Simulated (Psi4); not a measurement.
# SiH2O2F2 (SMILES O[Si](O)(F)F): a chain of runs

Wanted: a structure relaxation (singlet SiH2O2F2, PBE0/def2-SVPD), then a single-point energy (doublet [SiH2O2F2]+, UPBE0/def2-SVPD), then a structure relaxation (doublet [SiH2O2F2]+, UPBE0/def2-SVPD), then the energy (doublet [SiH2O2F2]−, UPBE0/def2-SVPD), then a structure relaxation (doublet [SiH2O2F2]−, UPBE0/def2-SVPD) of F2H2O2Si. 

Program for the calculation: Psi4 1.11.

### Step 1. Starting point

SiH2O2F2 has 7 atoms, charge 0, and is taken as a singlet. SMILES: `O[Si](O)(F)F`. Geometry: relaxed at PBE0-D4/def2-TZVP. This is one conformer, not always the lowest. The run starts from this shape.

Bond lengths: O1–Si2 1.609 Å, Si2–O3 1.609 Å, Si2–F4 1.583 Å, Si2–F5 1.583 Å, O1–H6 0.957 Å, O3–H7 0.957 Å. Angles: O1–Si2–O3 107.3°, O1–Si2–F4 112.2°, O1–Si2–F5 110.1°, O3–Si2–F4 110.1°, O3–Si2–F5 112.2°, F4–Si2–F5 104.9°, Si2–O1–H6 118.9°, Si2–O3–H7 118.9°.

### Step 2. A geometry optimisation at PBE0/def2-SVPD (density fitting) (run 1)

File f2h2o2si.xyz:

```xyz
7
F2H2O2Si
O     -1.123000     0.443800     0.890500
Si    -0.011100    -0.018100    -0.177300
O      1.321200    -0.386600     0.646700
F     -0.483500    -1.262700    -1.033600
F      0.238000     1.131800    -1.236100
H     -1.829300     1.022300     0.602200
H      1.948900    -0.998500     0.262000
```

File calc.py:

```python
import psi4

psi4.set_memory(1600000000)
psi4.set_num_threads(1)
psi4.core.set_output_file('run.log', False)

with open('f2h2o2si.xyz') as f:
    atoms = ''.join(f.readlines()[2:])
m = psi4.geometry('0 1\n' + atoms + 'symmetry c1')

psi4.set_options(dict(basis='def2-SVPD', reference='rks'))

e, wfn = psi4.optimize("pbe0", return_wfn=True)
print(f'total energy {e:.8f} hartree = {e * 27.211386:.5f} eV')
print(m.to_string(dtype='xyz', units='Angstrom'))
```

Started as:

```bash
$ python calc.py
```

run.log:

```text
[...]
  Running in c1 symmetry.
[...]
  Nuclear repulsion =  270.470000707396764
[...]
  Multiplicity = 1
[...]
  Nalpha       = 25
  Nbeta        = 25
[...]
    Number of basis functions: 132
[...]
   @DF-RKS iter   1:  -639.92362229516311   -1.91252e-01   7.33451e-03 ADIIS/DIIS
[...]
   @DF-RKS iter   8:  -640.25664403455198   -7.04858e-12   1.26341e-09 DIIS
[...]
  @DF-RKS Final Energy:  -640.25664403455198
   => Energetics <=
    Nuclear Repulsion Energy =            266.3489995880279935
    One-Electron Energy =               -1417.9411300641816069
    Two-Electron Energy =                 556.3219408546964360
    DFT Exchange-Correlation Energy =     -44.9864544130947337
    Empirical Dispersion Energy =           0.0000000000000000
    VV10 Nonlocal Energy =                  0.0000000000000000
    Total Energy =                       -640.2566440345519823
[...]
  -Total Gradient:
     Atom            X                  Y                   Z
    ------   -----------------  -----------------  -----------------
       1       -0.000074623671     0.000086508749     0.000377638559
       2       -0.000076969737    -0.000030437598    -0.000649536721
       3        0.000161790420    -0.000051364075     0.000361500154
       4        0.000136493686     0.000067350201     0.000061608632
       5       -0.000117609446    -0.000059810847     0.000097268400
       6        0.000034158163     0.000078337140    -0.000128550838
       7       -0.000061970280    -0.000089922212    -0.000111616825
[...]
```

On the terminal:

```text
Some dependencies such as QCElemental have not yet finished migration to pydantic v2. If issues are encountered please downgrade pydantic or upgrade QCElemental as appropriate
	Previous geometry is closer to target in internal coordinates, so using that one.

	Best geometry has RMS(Delta(q)) = 1.79e-06

	Energy has increased in a minimization.
	Energy ratio indicates iffy step.
	Intrafrag trust radius decreased to   0.25.
	Previous geometry is closer to target in internal coordinates, so using that one.

	Best geometry has RMS(Delta(q)) = 2.27e-06

Optimizer: Optimization complete!
total energy -640.25664403 hartree = -17422.27068 eV
7
0 1 F2H2O2Si
O                    -1.089718288422     0.525755408683     1.137970959915
Si                    0.006318039297     0.002685718906     0.054259797238
O                     1.327525159700    -0.424863696256     0.903357450045
F                    -0.538246567885    -1.237823253591    -0.824977995295
F                     0.320653119315     1.145493061831    -1.042853641248
H                    -1.873207338673     0.988104561246     0.833247829308
H                     2.025483907835    -0.923377333357     0.473449702641
```

Wall time 59 s (1 thread of Intel Xeon 6975P-C (Granite Rapids), shared host); peak memory 0.84 GiB.

Step by step:

| step | energy from the first frame kept (eV) | largest force (eV/Å) |
| --- | --- | --- |
| 0 | 0.0000 | 1.2577 |
| 1 | -0.0520 | 0.3058 |
| 2 | -0.0547 | 0.0753 |
| 3 | -0.0549 | 0.0189 |
| 4 | -0.0552 | 0.0455 |
| 5 | -0.0556 | 0.0658 |
| 6 | -0.0562 | 0.0256 |
| 7 | -0.0565 | 0.0315 |
| 8 | -0.0565 | 0.0337 |

After the run. Bond lengths: O1–Si2 1.628 Å, Si2–O3 1.628 Å, Si2–F4 1.615 Å, Si2–F5 1.615 Å, O1–H6 0.959 Å, O3–H7 0.959 Å. Angles: O1–Si2–O3 106.5°, O1–Si2–F4 112.5°, O1–Si2–F5 110.9°, O3–Si2–F4 110.8°, O3–Si2–F5 112.5°, F4–Si2–F5 103.8°, Si2–O1–H6 119.6°, Si2–O3–H7 119.6°.

### Step 3. The doublet cation: the energy at UPBE0/def2-SVPD (density fitting) (run 2)

File calc.in:

```
memory 1600 mb

molecule geom {
  1 2
  O     -1.106561     0.505207     0.911698
  Si    -0.010525    -0.017862    -0.172014
  O      1.310682    -0.445412     0.677084
  F     -0.555089    -1.258371    -1.051251
  F      0.303810     1.124945    -1.269127
  H     -1.890050     0.967557     0.606974
  H      2.008641    -0.943925     0.247176
  symmetry c1
}

set {
  basis     def2-SVPD
  reference uks
}

e, wfn = energy('pbe0', return_wfn=True)
print_variables()
```

Started as:

```bash
$ psi4 calc.in calc.out -n 1
```

calc.out:

```text
[...]
  Running in c1 symmetry.
[...]
  Nuclear repulsion =  266.349031262414087
[...]
  Multiplicity = 2
[...]
  Nalpha       = 25
  Nbeta        = 24
[...]
    Number of basis functions: 132
[...]
   @DF-UKS iter   1:  -639.62690992761850    8.56133e-03   5.08503e-03 ADIIS/DIIS
[...]
   @DF-UKS iter  10:  -639.78934006453528   -2.05484e-07   8.28490e-07 DIIS
[...]
   @S^2 Observed:                7.602276086E-01
[...]
  @DF-UKS Final Energy:  -639.78934006453528
   => Energetics <=
    Nuclear Repulsion Energy =            266.3490312624140870
    One-Electron Energy =               -1404.6193722666801023
    Two-Electron Energy =                 543.1643261004264787
    DFT Exchange-Correlation Energy =     -44.6833251606959081
    Empirical Dispersion Energy =           0.0000000000000000
    VV10 Nonlocal Energy =                  0.0000000000000000
    Total Energy =                       -639.7893400645352813
[...]
 Multipole Moments:
 ------------------------------------------------------------------------------------
     Multipole            Electronic (a.u.)      Nuclear  (a.u.)        Total (a.u.)
 ------------------------------------------------------------------------------------
 L = 1.  Multiply by 2.5417464519 to convert [e a0] to [Debye]
 Dipole X            :         -0.2362169            0.3493027            0.1130858
 Dipole Y            :         -0.1002799            0.1483238            0.0480439
 Dipole Z            :         -2.0278213            2.9980064            0.9701851
 Magnitude           :                                                    0.9779344
[...]
```

Wall time 11 s (1 thread of Intel Xeon 6975P-C (Granite Rapids), shared host); peak memory 0.78 GiB.

### Step 4. The doublet cation: a structure relaxation at UPBE0/def2-SVPD (density fitting) (run 3)

File job.in:

```
memory 1600 MB

molecule {
  1 2
  O
  Si 1 R2
  O 2 R3 1 A3
  F 2 R4 1 A4 3 D4
  F 2 R5 4 A5 3 D5
  H 1 R6 2 A6 4 D6
  H 3 R7 2 A7 4 D7

  R2 = 1.627676
  R3 = 1.627684
  A3 = 106.47964
  R4 = 1.615076
  A4 = 112.47273
  D4 = 121.60383
  R5 = 1.615076
  A5 = 103.84542
  D5 = 121.00687
  R6 = 0.959416
  A6 = 119.55745
  D6 = -70.62439
  R7 = 0.959418
  A7 = 119.55358
  D7 = 45.15232
  symmetry c1
}

set basis def2-SVPD
set reference uks
set geom_maxiter 50

e_tot, wfn = optimize("pbe0", return_wfn=True)
```

Started as:

```bash
$ psi4 -n 1 job.in job.out
```

job.out:

```text
[...]
  Running in c1 symmetry.
[...]
  Nuclear repulsion =  266.349012350155590
[...]
  Multiplicity = 2
[...]
  Nalpha       = 25
  Nbeta        = 24
[...]
    Number of basis functions: 132
[...]
   @DF-UKS iter   1:  -639.62691005267925    8.56080e-03   5.08503e-03 DIIS/ADIIS
[...]
   @DF-UKS iter  13:  -639.80170194412153   -9.09495e-13   2.72736e-09 DIIS
[...]
   @S^2 Observed:                7.605575026E-01
[...]
  @DF-UKS Final Energy:  -639.80170194412153
   => Energetics <=
    Nuclear Repulsion Energy =            265.4247912275249064
    One-Electron Energy =               -1402.9759521065893750
    Two-Electron Energy =                 542.4175924597988114
    DFT Exchange-Correlation Energy =     -44.6681335248560245
    Empirical Dispersion Energy =           0.0000000000000000
    VV10 Nonlocal Energy =                  0.0000000000000000
    Total Energy =                       -639.8017019441215325
[...]
  -Total Gradient:
     Atom            X                  Y                   Z
    ------   -----------------  -----------------  -----------------
       1       -0.000028920511    -0.000002494830    -0.000058243867
       2        0.000025641743    -0.000023112312     0.000208899561
       3       -0.000078284710     0.000099919851    -0.000009687087
       4       -0.000073518958     0.000053819723    -0.000000483743
       5        0.000070925991     0.000028887529    -0.000030363758
       6        0.000028403492     0.000061342425     0.000017435893
       7        0.000057181326     0.000043017161     0.000032397404
[...]
```

On the terminal:

```text
Optimizer: Optimization complete!
```

Wall time 3.8 min (1 thread of Intel Xeon 6975P-C (Granite Rapids), shared host); peak memory 0.84 GiB.

The path in brief:

```
step  energy from the first frame kept (eV)  largest force (eV/Å)
   0                                 0.0000                4.0186
   1                                -0.2391                1.9288
   2                                -0.3297                0.2109
   3                                -0.3351                0.0960
   4                                -0.3351                0.0312
   5                                -0.3343                0.0185
   6                                -0.3336                0.1358
   7                                -0.3361                0.0407
   8                                -0.3338                0.0475
   9                                -0.3339                0.0359
  10                                -0.3344                0.0369
  11                                -0.3361                0.0377
  12                                -0.3350                0.0636
  13                                -0.3361                0.0292
  14                                -0.3363                0.0187
  15                                -0.3362                0.0278
  16                                -0.3364                0.0141
  17                                -0.3364                0.0109
```

After the run. Bond lengths: O1–Si2 1.679 Å, Si2–O3 1.680 Å, Si2–F4 1.574 Å, Si2–F5 1.574 Å, O1–H6 0.978 Å, O3–H7 0.978 Å. Angles: O1–Si2–O3 94.2°, O1–Si2–F4 112.0°, O1–Si2–F5 112.0°, O3–Si2–F4 111.9°, O3–Si2–F5 111.9°, F4–Si2–F5 113.5°, Si2–O1–H6 125.2°, Si2–O3–H7 125.2°.

### Step 5. The doublet anion: the energy at UPBE0/def2-SVPD (density fitting) (run 4)

File f2h2o2si.in:

```
memory 1600 MB

molecule mol {
  -1 2
  O     -2.09109723     0.95470287     1.72285953
  Si    -0.01988937    -0.03375429    -0.32505935
  O      2.47683002    -0.84170669     1.27950332
  F     -1.04896618    -2.37797655    -1.98657648
  F      0.57411769     2.12583796    -2.39830245
  H     -3.57167686     1.82841774     1.14701462
  H      3.79578137    -1.78375973     0.46709494
  units au
  symmetry c1
}

set basis def2-SVPD
set reference uks

e_tot = energy('pbe0')
```

Started as:

```bash
$ psi4 f2h2o2si.in f2h2o2si.out -n 1
```

f2h2o2si.out:

```text
[...]
  Running in c1 symmetry.
[...]
  Nuclear repulsion =  266.349031331379194
[...]
  Multiplicity = 2
[...]
  Nalpha       = 26
  Nbeta        = 25
[...]
    Number of basis functions: 132
[...]
   @DF-UKS iter   1:  -639.75260587958473   -1.17135e-01   8.09218e-03 ADIIS/DIIS
[...]
   @DF-UKS iter   9:  -640.22497392647824   -1.50096e-07   5.41029e-07 DIIS
[...]
   @S^2 Observed:                7.504671325E-01
[...]
  @DF-UKS Final Energy:  -640.22497392647824
   => Energetics <=
    Nuclear Repulsion Energy =            266.3490313313791944
    One-Electron Energy =               -1426.6559895471229993
    Two-Electron Energy =                 565.1776589303020728
    DFT Exchange-Correlation Energy =     -45.0956746410364318
    Empirical Dispersion Energy =           0.0000000000000000
    VV10 Nonlocal Energy =                  0.0000000000000000
    Total Energy =                       -640.2249739264782420
[...]
 Multipole Moments:
 ------------------------------------------------------------------------------------
     Multipole            Electronic (a.u.)      Nuclear  (a.u.)        Total (a.u.)
 ------------------------------------------------------------------------------------
 L = 1.  Multiply by 2.5417464519 to convert [e a0] to [Debye]
 Dipole X            :         -0.3967039            0.3493027           -0.0474012
 Dipole Y            :         -0.1685287            0.1483238           -0.0202050
 Dipole Z            :         -3.4054682            2.9980064           -0.4074618
 Magnitude           :                                                    0.4107070
[...]
```

Wall time 11 s (1 thread of Intel Xeon 6975P-C (Granite Rapids), shared host); peak memory 0.77 GiB.

### Step 6. The doublet anion: a geometry optimisation at UPBE0/def2-SVPD (density fitting) (run 5)

File f2h2o2si.dat:

```
memory 1600 MB

molecule {
  -1 2
  O     -1.106561     0.505207     0.911698
  Si    -0.010525    -0.017862    -0.172014
  O      1.310682    -0.445412     0.677084
  F     -0.555089    -1.258371    -1.051251
  F      0.303810     1.124945    -1.269127
  H     -1.890050     0.967557     0.606974
  H      2.008641    -0.943925     0.247176
  symmetry c1
}

set {
  basis def2-SVPD
  reference uks
  geom_maxiter 50
}

opt('pbe0')
```

Started as:

```bash
$ psi4 -n 1 f2h2o2si.dat f2h2o2si.out
```

f2h2o2si.out:

```text
[...]
  Running in c1 symmetry.
[...]
  Nuclear repulsion =  266.349031262414087
[...]
  Multiplicity = 2
[...]
  Nalpha       = 26
  Nbeta        = 25
[...]
    Number of basis functions: 132
[...]
   @DF-UKS iter   1:  -639.75260587913283   -1.17135e-01   8.09218e-03 DIIS/ADIIS
[...]
   @DF-UKS iter   7:  -640.22712750358710   -2.43290e-11   7.36517e-09 DIIS
[...]
   @S^2 Observed:                7.506024753E-01
[...]
  @DF-UKS Final Energy:  -640.22712750358710
   => Energetics <=
    Nuclear Repulsion Energy =            263.4318712696513671
    One-Electron Energy =               -1420.9910036585677062
    Two-Electron Energy =                 562.3947280655336272
    DFT Exchange-Correlation Energy =     -45.0627231802043156
    Empirical Dispersion Energy =           0.0000000000000000
    VV10 Nonlocal Energy =                  0.0000000000000000
    Total Energy =                       -640.2271275035870985
[...]
  -Total Gradient:
     Atom            X                  Y                   Z
    ------   -----------------  -----------------  -----------------
       1       -0.000041695291     0.000012052070     0.000036610396
       2        0.000000749941     0.000000049647     0.000004109270
       3        0.000048917970    -0.000008681328     0.000027123858
       4        0.000008087183    -0.000019276955    -0.000002427628
       5       -0.000008750407     0.000019131786    -0.000002324688
       6        0.000017791934    -0.000000984553     0.000023050010
       7       -0.000011937866     0.000003231990     0.000026158073
[...]
```

The script printed:

```text
Optimizer: Optimization complete!
```

It took 2.1 min on 1 thread of Intel Xeon 6975P-C (Granite Rapids), shared host; peak memory 0.84 GiB.

The path in brief:

```csv
step,energy from the first frame kept (eV),largest force (eV/Å)
0,0.0000,0.8497
1,-0.0417,0.2540
2,-0.0521,0.0544
3,-0.0537,0.0436
4,-0.0546,0.0456
5,-0.0552,0.0263
6,-0.0566,0.0573
7,-0.0581,0.1104
8,-0.0585,0.0585
9,-0.0586,0.0044
10,-0.0586,0.0029
```

After the run. Bond lengths: O1–Si2 1.643 Å, Si2–O3 1.643 Å, Si2–F4 1.638 Å, Si2–F5 1.638 Å, O1–H6 0.982 Å, O3–H7 0.982 Å. Angles: O1–Si2–O3 109.2°, O1–Si2–F4 111.4°, O1–Si2–F5 111.4°, O3–Si2–F4 111.4°, O3–Si2–F5 111.4°, F4–Si2–F5 101.8°, Si2–O1–H6 115.1°, Si2–O3–H7 115.1°.

### Step 7. Results

```
                                                               quantity          value
                         run 1, PBE0/def2-SVPD: total energy at the end  -640.25664 Eh
                                   run 1, PBE0/def2-SVPD: dipole moment         0.14 D
                                     run 1, PBE0/def2-SVPD: HOMO energy      -10.27 eV
                                     run 1, PBE0/def2-SVPD: LUMO energy       -0.41 eV
                                   run 1, PBE0/def2-SVPD: HOMO–LUMO gap        9.85 eV
                                    doublet cation, run 2: total energy  -639.78934 Eh
              doublet cation, run 2: HOMO energy (highest over α and β)      -16.97 eV
               doublet cation, run 2: LUMO energy (lowest over α and β)      -15.18 eV
                                            doublet cation, run 2: ⟨S²⟩          0.760
                         doublet cation, run 3: total energy at the end  -639.80170 Eh
              doublet cation, run 3: HOMO energy (highest over α and β)      -16.55 eV
               doublet cation, run 3: LUMO energy (lowest over α and β)      -14.49 eV
                                            doublet cation, run 3: ⟨S²⟩          0.761
                                     doublet anion, run 4: total energy  -640.22497 Eh
               doublet anion, run 4: HOMO energy (highest over α and β)        2.14 eV
                doublet anion, run 4: LUMO energy (lowest over α and β)        3.56 eV
                                             doublet anion, run 4: ⟨S²⟩          0.750
                          doublet anion, run 5: total energy at the end  -640.22713 Eh
               doublet anion, run 5: HOMO energy (highest over α and β)        2.06 eV
                doublet anion, run 5: LUMO energy (lowest over α and β)        3.51 eV
                                             doublet anion, run 5: ⟨S²⟩          0.751
 adiabatic electron affinity (to the doublet anion, no zero-point term)      -0.803 eV
adiabatic ionisation energy (to the doublet cation, no zero-point term)      12.380 eV
```

In words: The adiabatic electron affinity (to the doublet anion, no zero-point term) is −0.80 eV (−77.5 kJ/mol). A negative value puts this state of the anion above the relaxed parent: the electron is not bound at this level, and such a value depends on the basis. The adiabatic ionisation energy (to the doublet cation, no zero-point term) is 12.38 eV (1194 kJ/mol). The optimisation (run 1, PBE0/def2-SVPD) took 9 steps and changed the energy by -0.056 eV. The optimisation (doublet cation, run 3) took 18 steps and changed the energy by -0.336 eV. The HOMO (doublet anion, run 4) lies at positive energy, 2.14 eV; only total energies tell whether the electron is bound.
